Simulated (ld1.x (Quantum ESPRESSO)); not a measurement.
**A TM semilocal potential for Rn, from input to tests**

Aim: build the potential from the settings below, then test how well it stands in for the atom: other configurations, scattering, ghost states and the plane-wave cutoff that it needs.

Program: ld1.x (Quantum ESPRESSO) 7.5. Reference atom: LDA (PZ), scalar-relativistic, spherical and spin-unpolarised. All values are calculated.

5 further runs of the same task are left out: 5 that didn't finish.

## Step 1: Starting point

The settings as typed:

```
element                 : radon (Rn, Z = 86)
type                    : norm-conserving Troullier–Martins (semilocal form)
frozen core             : [Xe] 4f14
valence charge          : 18
reference configuration : 5d10 6s2 6p6
partial waves           : 6s (bound): rc 1.24 bohr; 5d (bound): rc 1.28 bohr; 6p (bound): rc 1.60 bohr
local potential         : the p channel
core correction         : not asked for
```

An earlier all-electron run gives the scale for the radii.

All-electron outer shells of the reference configuration (LDA (PZ), scalar-relativistic, ld1.x):

| shell | level (eV) | outermost node (bohr) | outermost maximum (bohr) |
| --- | --- | --- | --- |
| 5s | -201.85 | 0.42 | 0.72 |
| 5p | -127.86 | 0.45 | 0.81 |
| 5d | -46.39 | 0.48 | 0.94 |
| 6s | -22.17 | 0.90 | 1.64 |
| 6p | -7.90 | 1.04 | 2.06 |

## Step 2: Generation

The input, Rn.in:

```
 &input
   title='Rn', zed=86., rel=1, dft='PZ', iswitch=3,
   config='[Xe] 4f14 5d10 6s2 6p6',
   nld=3, rlderiv=1.75, eminld=-5.0, emaxld=5.0, deld=0.02
 /
 &inputp
   pseudotype=1, tm=.true., lloc=1,
   nlcc=.false.,
   file_pseudopw='Rn.pp', file_wfcaegen='ae.wfc', file_wfcncgen='nc.wfc'
 /
3
6S  1  0   2.00   0.00  1.24  1.24  0.0
5D  3  2  10.00   0.00  1.28  1.28  0.0
6P  2  1   6.00   0.00  1.60  1.60  0.0
 &test
   configts(1)='5d10 6s2 6p6'
 /
```

On the command line:

```console
$ ld1.x < Rn.in > Rn.out
```

Output in Rn.out (without the banner and most projector matrices):

```text
     Program LD1 v.7.5
     --------------------------- All-electron run ----------------------------

     Rn
     scalar relativistic calculation

     atomic number is 86.00
     dft =PZ   lsd =0 sic =0 latt =0  beta=0.20 tr2=1.0E-14
     Exchange-correlation= PZ
                           (   1   1   0   0   0   0   0)
     mesh =1285 r(mesh) =  99.05277 a.u. xmin = -7.00 dx = 0.01250
     1 Ry =  13.60569312 eV, c = 137.03599908

     n l     nl                  e(Ry)          e(Ha)          e(eV)
     1 0     1S 1( 2.00)     -7245.3001     -3622.6501    -98577.3301
     2 0     2S 1( 2.00)     -1319.4306      -659.7153    -17951.7683
     2 1     2P 1( 6.00)     -1118.7788      -559.3894    -15221.7605
     3 0     3S 1( 2.00)      -323.5655      -161.7828     -4402.3335
     3 1     3P 1( 6.00)      -266.8615      -133.4307     -3630.8353
     4 0     4S 1( 2.00)       -77.0780       -38.5390     -1048.6996
     4 1     4P 1( 6.00)       -58.5165       -29.2582      -796.1569
     3 2     3D 1(10.00)      -212.5727      -106.2863     -2892.1988
     5 0     5S 1( 2.00)       -14.8354        -7.4177      -201.8461
     5 1     5P 1( 6.00)        -9.3973        -4.6987      -127.8573
     4 2     4D 1(10.00)       -38.1578       -19.0789      -519.1636
     4 3     4F 1(14.00)       -15.9519        -7.9759      -217.0361
     5 2     5D 1(10.00)        -3.4098        -1.7049       -46.3928
     6 0     6S 1( 2.00)        -1.6297        -0.8148       -22.1730
     6 1     6P 1( 6.00)        -0.5804        -0.2902        -7.8964

     final scf error:  8.8E-15 reached in  26 iterations

     Etot =  -47088.744520 Ry,  -23544.372260 Ha, -640675.007483 eV

     Ekin =   54029.007421 Ry,   27014.503711 Ha,  735102.094715 eV
     Encl = -118205.602175 Ry,  -59102.801087 Ha,-1608269.148605 eV
     Eh   =   17902.680673 Ry,    8951.340336 Ha,  243578.379313 eV
     Exc  =    -814.830439 Ry,    -407.415220 Ha,  -11086.332906 eV

     normalization and overlap integrals

     s(1S/1S) =  1.000000  <r> =   0.0150  <r2> =    0.0003  r(max) =   0.0092
     s(2S/2S) =  1.000000  <r> =   0.0633  <r2> =    0.0048  r(max) =   0.0534
     s(2P/2P) =  1.000000  <r> =   0.0580  <r2> =    0.0041  r(max) =   0.0449
     s(3S/3S) =  1.000000  <r> =   0.1632  <r2> =    0.0305  r(max) =   0.1508
     s(3P/3P) =  1.000000  <r> =   0.1660  <r2> =    0.0320  r(max) =   0.1527
     s(4S/4S) =  1.000000  <r> =   0.3568  <r2> =    0.1436  r(max) =   0.3356
     s(4P/4P) =  1.000000  <r> =   0.3819  <r2> =    0.1657  r(max) =   0.3572
     s(3D/3D) =  1.000000  <r> =   0.1506  <r2> =    0.0265  r(max) =   0.1235
     s(5S/5S) =  1.000000  <r> =   0.7680  <r2> =    0.6600  r(max) =   0.7194
     s(5P/5P) =  1.000000  <r> =   0.8704  <r2> =    0.8521  r(max) =   0.8051
     s(4D/4D) =  1.000000  <r> =   0.3990  <r2> =    0.1834  r(max) =   0.3617
     s(4F/4F) =  1.000000  <r> =   0.4072  <r2> =    0.1963  r(max) =   0.3192
     s(5D/5D) =  1.000000  <r> =   1.0773  <r2> =    1.3296  r(max) =   0.9353
     s(6S/6S) =  1.000000  <r> =   1.8578  <r2> =    3.8869  r(max) =   1.6416
     s(6P/6P) =  1.000000  <r> =   2.4763  <r2> =    7.0373  r(max) =   2.0558

     ------------------------ End of All-electron run ------------------------

     --------------------- Generating NC pseudopotential ---------------------

      Generating local pot.: lloc=1, matching radius rcloc =   1.6000

      Wfc   6S  rcut= 1.247  Using Troullier-Martins method

      Wfc   5D  rcut= 1.278  Using Troullier-Martins method

     ------------------- End of pseudopotential generation -------------------

     [... the all-electron block is printed once more ...]


     Computing logarithmic derivative in   1.75843
     Computing logarithmic derivative in   1.75843
     Computing the partial wave expansion
     R is outside the sphere for l=    0 j= 0.00
       no projector for channel:   1
     R is outside the sphere for l=    2 j= 0.00

     ---------------------- Testing the pseudopotential ----------------------

     Rn
     scalar relativistic calculation

     atomic number is 86.00   valence charge is 18.00
     dft =PZ   lsd =0 sic =0 latt =0  beta=0.20 tr2=1.0E-14
     mesh =1285 r(mesh) =  99.05277 xmin = -7.00 dx = 0.01250

     n l     nl             e AE (Ry)        e PS (Ry)    De AE-PS (Ry)
     3 2     5D   1(10.00)       -3.40981       -3.40985        0.00004
     1 0     6S   1( 2.00)       -1.62969       -1.62964       -0.00005
     2 1     6P   1( 6.00)       -0.58037       -0.58036       -0.00001

     eps = 6.3E-15  iter = 20

     Etot =  -47088.744520 Ry,  -23544.372260 Ha, -640675.007483 eV
     Etotps =  -219.390104 Ry,    -109.695052 Ha,   -2984.954423 eV

     Ekin =     108.066054 Ry,      54.033027 Ha,    1470.313567 eV
     Encl =    -371.465600 Ry,    -185.732800 Ha,   -5054.046959 eV
     Ehrt =     184.987696 Ry,      92.493848 Ha,    2516.885819 eV
     Ecxc =     -20.661700 Ry,     -10.330850 Ha,    -281.116744 eV
     Epseu=    -120.316554 Ry,     -60.158277 Ha,   -1636.990105 eV

     ---------------------- End of pseudopotential test ----------------------
```

Wall time 2.2 s (1 thread, shared host). (Generation and the later configuration tests together.)

All-electron and pseudo partial waves u(r) = r·R(r), from the program's wave files:

```
r (bohr)    6s AE   6s PS    5d AE   5d PS
   0.080  -0.0726  0.1636   0.3895  0.0031
   0.160  -0.1063  0.2948   0.0862  0.0238
   0.240   0.2583  0.3697  -0.4466  0.0762
   0.320   0.2639  0.3813  -0.5803  0.1679
   0.400   0.0088  0.3438  -0.3645  0.2981
   0.480  -0.2639  0.2840   0.0010  0.4573
   0.560  -0.4283  0.2264   0.3725  0.6295
   0.640  -0.4597  0.1850   0.6788  0.7949
   0.720  -0.3832  0.1643   0.8976  0.9349
   0.800  -0.2369  0.1657   1.0315  1.0354
   0.880  -0.0567  0.1921   1.0948  1.0901
   0.960   0.1305  0.2501   1.1040  1.1003
   1.040   0.3069  0.3447   1.0748  1.0734
   1.120   0.4621  0.4673   1.0203  1.0200
   1.200   0.5915  0.5916   0.9504  0.9504
   1.280   0.6938  0.6938   0.8727  0.8727
   1.360   0.7700  0.7700   0.7924  0.7924
   1.440   0.8226  0.8226   0.7132  0.7132
   1.520   0.8547  0.8547   0.6374  0.6374
   1.600   0.8694  0.8694   0.5664  0.5664
   1.680   0.8697  0.8697   0.5010  0.5010
   1.760   0.8584  0.8584   0.4415  0.4415
   1.840   0.8381  0.8381   0.3877  0.3877
   1.920   0.8109  0.8109   0.3396  0.3396
   2.000   0.7787  0.7787   0.2968  0.2968
   2.080   0.7430  0.7430   0.2589  0.2589
```

## Step 3: Testing the new file in other configurations

The input, Rn.test.in:

```
 &input
   title='Rn', zed=86., rel=1, dft='PZ', iswitch=2,
   config='[Xe] 4f14 5d10 6s2 6p6'
 /
 &test
   file_pseudo='Rn.pp', nconf=10,
   configts(1)='5d10 6s2 6p6',
   configts(2)='5d10 6s2 6p5',
   configts(3)='5d10 6s2 6p4',
   configts(4)='5d10 6s2 6p3',
   configts(5)='5d10 6s1 6p6',
   configts(6)='5d10 6s2 6p5.5',
   configts(7)='5d9 6s2 6p6',
   configts(8)='5d10 6s2 6p2',
   configts(9)='5d10 6s2 6p5', lsdts(9)=1,
   configts(10)='5d10 6s2 6p4', lsdts(10)=1
 /
```

On the command line:

```console
$ ld1.x < Rn.test.in > Rn.test.out
```

Rn.test.out, the pseudopotential blocks:

```text
     ---------------------- Testing the pseudopotential ----------------------

     Rn
     scalar relativistic calculation

     atomic number is 86.00   valence charge is 18.00
     dft =PZ   lsd =0 sic =0 latt =0  beta=0.20 tr2=1.0E-14
     mesh =1285 r(mesh) =  99.05277 xmin = -7.00 dx = 0.01250

     n l     nl             e AE (Ry)        e PS (Ry)    De AE-PS (Ry)
     3 2     5D   1(10.00)       -3.40981       -3.40985        0.00004
     1 0     6S   1( 2.00)       -1.62969       -1.62964       -0.00005
     2 1     6P   1( 6.00)       -0.58037       -0.58036       -0.00001

     eps = 4.9E-15  iter = 28

     Etot =  -47088.744520 Ry,  -23544.372260 Ha, -640675.007483 eV
     Etotps =  -219.390107 Ry,    -109.695053 Ha,   -2984.954469 eV

     Ekin =     108.066050 Ry,      54.033025 Ha,    1470.313507 eV
     Encl =    -371.465601 Ry,    -185.732800 Ha,   -5054.046967 eV
     Ehrt =     184.987697 Ry,      92.493848 Ha,    2516.885836 eV
     Ecxc =     -20.661700 Ry,     -10.330850 Ha,    -281.116746 eV
     Epseu=    -120.316553 Ry,     -60.158277 Ha,   -1636.990099 eV

     ---------------------- End of pseudopotential test ----------------------

     ---------------------- Testing the pseudopotential ----------------------

     Rn
     [...]
     n l     nl             e AE (Ry)        e PS (Ry)    De AE-PS (Ry)
     3 2     5D   1(10.00)       -4.09900       -4.08998       -0.00902  !
     1 0     6S   1( 2.00)       -2.28528       -2.28248       -0.00280
     2 1     6P   1( 5.00)       -1.18756       -1.18621       -0.00135

     eps = 2.1E-15  iter = 21

     Etot =  -47087.866530 Ry,  -23543.933265 Ha, -640663.061820 eV
     Etotps =  -218.512272 Ry,    -109.256136 Ha,   -2973.010915 eV
     dEtot_ae =       0.877990 Ry
     dEtot_ps =       0.877835 Ry,   Delta E=       0.000155 Ry

     [...]
     ---------------------- End of pseudopotential test ----------------------

     ---------------------- Testing the pseudopotential ----------------------

     Rn
     [...]
     n l     nl             e AE (Ry)        e PS (Ry)    De AE-PS (Ry)
     3 2     5D   1(10.00)       -4.86628       -4.84444       -0.02184  !
     1 0     6S   1( 2.00)       -3.00425       -2.99723       -0.00702  !
     2 1     6P   1( 4.00)       -1.85311       -1.84946       -0.00365

     eps = 5.2E-15  iter = 22

     Etot =  -47086.351290 Ry,  -23543.175645 Ha, -640642.445929 eV
     Etotps =  -216.998662 Ry,    -108.499331 Ha,   -2952.417204 eV
     dEtot_ae =       2.393230 Ry
     dEtot_ps =       2.391445 Ry,   Delta E=       0.001785 Ry

     [...]
     ---------------------- End of pseudopotential test ----------------------

     ---------------------- Testing the pseudopotential ----------------------

     Rn
     [...]
     n l     nl             e AE (Ry)        e PS (Ry)    De AE-PS (Ry)
     3 2     5D   1(10.00)       -5.69759       -5.65974       -0.03786  !
     1 0     6S   1( 2.00)       -3.77334       -3.76092       -0.01242  !
     2 1     6P   1( 3.00)       -2.56531       -2.55862       -0.00670  !

     eps = 2.4E-15  iter = 19

     Etot =  -47084.146773 Ry,  -23542.073386 Ha, -640612.451945 eV
     Etotps =  -214.798106 Ry,    -107.399053 Ha,   -2922.477113 eV
     dEtot_ae =       4.597747 Ry
     dEtot_ps =       4.592001 Ry,   Delta E=       0.005746 Ry

     [...]
     ---------------------- End of pseudopotential test ----------------------

     ---------------------- Testing the pseudopotential ----------------------

     Rn
     [...]
     n l     nl             e AE (Ry)        e PS (Ry)    De AE-PS (Ry)
     3 2     5D   1(10.00)       -4.21490       -4.20217       -0.01273  !
     1 0     6S   1( 1.00)       -2.35802       -2.35009       -0.00793  !
     2 1     6P   1( 6.00)       -1.23771       -1.23466       -0.00305

     eps = 5.6E-15  iter = 23

     Etot =  -47086.757606 Ry,  -23543.378803 Ha, -640647.974143 eV
     Etotps =  -217.406179 Ry,    -108.703090 Ha,   -2957.961761 eV
     dEtot_ae =       1.986914 Ry
     dEtot_ps =       1.983927 Ry,   Delta E=       0.002986 Ry

     [...]
     ---------------------- End of pseudopotential test ----------------------

     ---------------------- Testing the pseudopotential ----------------------

     Rn
     [...]
     n l     nl             e AE (Ry)        e PS (Ry)    De AE-PS (Ry)
     3 2     5D   1(10.00)       -3.74343       -3.73944       -0.00400
     1 0     6S   1( 2.00)       -1.94841       -1.94718       -0.00123
     2 1     6P   1( 5.50)       -0.87568       -0.87512       -0.00056

     eps = 6.6E-15  iter = 21

     Etot =  -47088.381439 Ry,  -23544.190719 Ha, -640670.067513 eV
     Etotps =  -219.026973 Ry,    -109.513486 Ha,   -2980.013778 eV
     dEtot_ae =       0.363081 Ry
     dEtot_ps =       0.363134 Ry,   Delta E=      -0.000053 Ry

     [...]
     ---------------------- End of pseudopotential test ----------------------

     ---------------------- Testing the pseudopotential ----------------------

     Rn
     [...]
     n l     nl             e AE (Ry)        e PS (Ry)    De AE-PS (Ry)
     3 2     5D   1( 9.00)       -4.46521       -4.39007       -0.07515  !
     1 0     6S   1( 2.00)       -2.44147       -2.42416       -0.01730  !
     2 1     6P   1( 6.00)       -1.27845       -1.26606       -0.01239  !

     eps = 2.8E-15  iter = 27

     Etot =  -47084.819079 Ry,  -23542.409540 Ha, -640621.599142 eV
     Etotps =  -215.495653 Ry,    -107.747826 Ha,   -2931.967723 eV
     dEtot_ae =       3.925441 Ry
     dEtot_ps =       3.894454 Ry,   Delta E=       0.030987 Ry

     [...]
     ---------------------- End of pseudopotential test ----------------------

     ---------------------- Testing the pseudopotential ----------------------

     Rn
     [...]
     n l     nl             e AE (Ry)        e PS (Ry)    De AE-PS (Ry)
     3 2     5D   1(10.00)       -6.58398       -6.52778       -0.05620  !
     1 0     6S   1( 2.00)       -4.58400       -4.56556       -0.01844  !
     2 1     6P   1( 2.00)       -3.31615       -3.30620       -0.00995  !

     eps = 2.6E-15  iter = 16

     Etot =  -47081.210531 Ry,  -23540.605266 Ha, -640572.502348 eV
     Etotps =  -211.868656 Ry,    -105.934328 Ha,   -2882.619918 eV
     dEtot_ae =       7.533988 Ry
     dEtot_ps =       7.521451 Ry,   Delta E=       0.012538 Ry

     [...]
     ---------------------- End of pseudopotential test ----------------------

     ---------------------- Testing the pseudopotential ----------------------

     Rn
     [...]
     n l     nl             e AE (Ry)        e PS (Ry)    De AE-PS (Ry)
     3 2     5D   1( 5.00)       -4.10308       -4.09568       -0.00740  !
     1 0     6S   1( 1.00)       -2.30145       -2.29913       -0.00233
     2 1     6P   1( 3.00)       -1.20485       -1.20383       -0.00102
     3 2     5D   2( 5.00)       -4.09317       -4.08261       -0.01055  !
     1 0     6S   2( 1.00)       -2.26688       -2.26363       -0.00325
     2 1     6P   2( 2.00)       -1.16802       -1.16632       -0.00170

     eps = 9.9E-15  iter = 26

     Etot =  -47087.875718 Ry,  -23543.937859 Ha, -640663.186828 eV
     Etotps =  -218.521635 Ry,    -109.260818 Ha,   -2973.138309 eV
     dEtot_ae =       0.868802 Ry
     dEtot_ps =       0.868472 Ry,   Delta E=       0.000330 Ry

     [...]
     ---------------------- End of pseudopotential test ----------------------

     ---------------------- Testing the pseudopotential ----------------------

     Rn
     [...]
     n l     nl             e AE (Ry)        e PS (Ry)    De AE-PS (Ry)
     3 2     5D   1( 5.00)       -4.87394       -4.85613       -0.01781  !
     1 0     6S   1( 1.00)       -3.03812       -3.03199       -0.00613  !
     2 1     6P   1( 3.00)       -1.89006       -1.88712       -0.00294
     3 2     5D   2( 5.00)       -4.85181       -4.82645       -0.02537  !
     1 0     6S   2( 1.00)       -2.96059       -2.95295       -0.00764  !
     2 1     6P   2( 1.00)       -1.80551       -1.80115       -0.00435

     eps = 7.7E-15  iter = 35

     Etot =  -47086.393140 Ry,  -23543.196570 Ha, -640643.015335 eV
     Etotps =  -217.041240 Ry,    -108.520620 Ha,   -2952.996503 eV
     dEtot_ae =       2.351379 Ry
     dEtot_ps =       2.348867 Ry,   Delta E=       0.002512 Ry

     [...]
     ---------------------- End of pseudopotential test ----------------------
```

Energies count from the reference configuration 5d10 6s2 6p6; the error is all-electron less pseudo. Spin-polarised rows fill open shells by Hund's rule and count from the unpolarised reference.

```tsv
valence configuration	charge	ΔE all-electron (eV)	error AE − PS (meV)
5d10 6s2 6p5	+1	11.946	+2.1
5d10 6s2 6p4	+2	32.562	+24
5d10 6s2 6p3	+3	62.556	+78
5d10 6s1 6p6	+1	27.033	+41
5d10 6s2 6p5.5	+0.5	4.940	-0.7
5d9 6s2 6p6	+1	53.408	+422
5d10 6s2 6p2	+4	102.505	+171
5d10 6s2 6p5 (spin-polarised)	+1	11.821	+4.5
5d10 6s2 6p4 (spin-polarised)	+2	31.992	+34
```

## Step 4: Scattering by logarithmic derivatives

Taken from the files of the generation run. The phase is arctan(r·u′/u) with u = r·R, unwrapped, with energies in Ry. A pole is an energy at which the radial function vanishes at the test radius. The pseudo phase is shifted by a multiple of π to meet the all-electron one at the reference energy. Levels narrower than the energy grid can be missing from the poles. The last column is the largest difference on the grid between −1 and +1 Ry.

| channel | radius (bohr) | reference (Ry) | poles AE | poles PS | window around the reference with phases within 0.05 rad (Ry) | largest difference near zero (rad) |
| --- | --- | --- | --- | --- | --- | --- |
| s | 1.76 | -1.63 | 4.15 | -0.54 | below -1.1 | 3.027 |
| p | 1.76 | -0.58 | none | 2.62 | below 0.2 | 0.216 |
| d | 1.76 | -3.41 | -2.59 | -2.59 | below 3.7 | 0.004 |

Phases (rad) along the scan:

```
E (Ry)    s AE    s PS    p AE    p PS
 -5.00   1.153   1.126   1.296   1.266
 -4.48   1.095   1.065   1.274   1.246
 -3.96   1.014   0.979   1.248   1.222
 -3.44   0.892   0.852   1.216   1.193
 -2.92   0.697   0.656   1.177   1.156
 -2.40   0.373   0.341   1.126   1.109
 -1.88  -0.110  -0.116   1.058   1.045
 -1.36  -0.599  -0.608   0.963   0.955
 -0.84  -0.932  -1.047   0.821   0.820
 -0.32  -1.133  -3.424   0.600   0.597
  0.20  -1.258  -4.199   0.255   0.213
  0.72  -1.342  -4.353  -0.201  -0.357
  1.24  -1.402  -4.440  -0.623  -0.882
  1.76  -1.448  -4.500  -0.913  -1.221
  2.28  -1.484  -4.545  -1.097  -1.447
  2.80  -1.513  -4.580  -1.217  -1.637
  3.32  -1.538  -4.608  -1.300  -1.855
  3.84  -1.559  -4.631  -1.361  -2.211
  4.36  -1.578  -4.651  -1.407  -2.911
  4.88  -1.596  -4.669  -1.443  -3.680
```

## Step 5: Cutoff and ghost test in a Bessel basis

This step uses the generator's waves and projectors in a separate script. Basis: spherical Bessel functions vanishing at 20 bohr, q² up to the cutoff; potential fixed at the reference.

All-electron valence levels (Ry): 6s -1.6297, 5d -3.4098, 6p -0.5804. The lowest levels of each channel (Ry) by cutoff; the last column sums, over occupied levels, occupation times the distance from the level at 400 Ry. A positive value at high cutoff is not a bound level.

```
cutoff (Ry)     s #1     d #1     p #1  Σ f·Δε (mRy)
          8  -1.2621  -0.5056  -0.4758       30405.2
         21  -1.4136  -2.3772  -0.5101       11180.2
         50  -1.5963  -3.3951  -0.5788         223.1
         90  -1.6009  -3.4091  -0.5794          71.4
        160  -1.6262  -3.4099  -0.5803           7.3
        180  -1.6264  -3.4099  -0.5803           6.5
        260  -1.6292  -3.4099  -0.5804           0.7
        350  -1.6294  -3.4099  -0.5804           0.3
        400  -1.6295  -3.4099  -0.5804           0.0
```

The sum stays within 10 mRy from 160 Ry and within 1 mRy from 260 Ry. The sum leaves out empty levels, which can need more. Ghost test: no level below the all-electron spectrum of its channel (s, d, p tested).

## Step 6: Results

| quantity | value |
| --- | --- |
| cutoffs for 10 and 1 mRy, occupied levels | 160 Ry and 260 Ry |
| bound ghosts | none below the valence levels; a pole at negative energy in s is suspect |
| largest test error (AE − PS), unpolarised tests | +422 meV, for 5d9 6s2 6p6 |
| largest phase difference near zero energy, channels read | 3.027 rad |

What this shows: By total energies transferability is poor: the largest error is 422 meV on 53.4 eV, for 5d9 6s2 6p6. That test lies far up in energy; among those under 40 eV, nearer to bonding, the largest error is 41 meV. The potential is very hard: the looser tolerance needs 160 Ry. The slowest occupied level is 6s: taken alone it needs 230 Ry to come within 1 mRy, against 100 Ry for 6p. The ghost test, which looks below the valence levels, finds nothing, but the pseudo curve has an extra pole at negative energy (s at -0.54 Ry): a spurious bound state among the atom's levels is likely, and the file can't be cleared. Of the channels read, s scatters worst near zero energy, by up to 3.03 rad. A step near π is an extra or missing state, not a misfit of shape. The pseudo curves have a pole with no partner nearby in the atom's: s at -0.54 Ry. All of this concerns the isolated atom, not yet a solid.
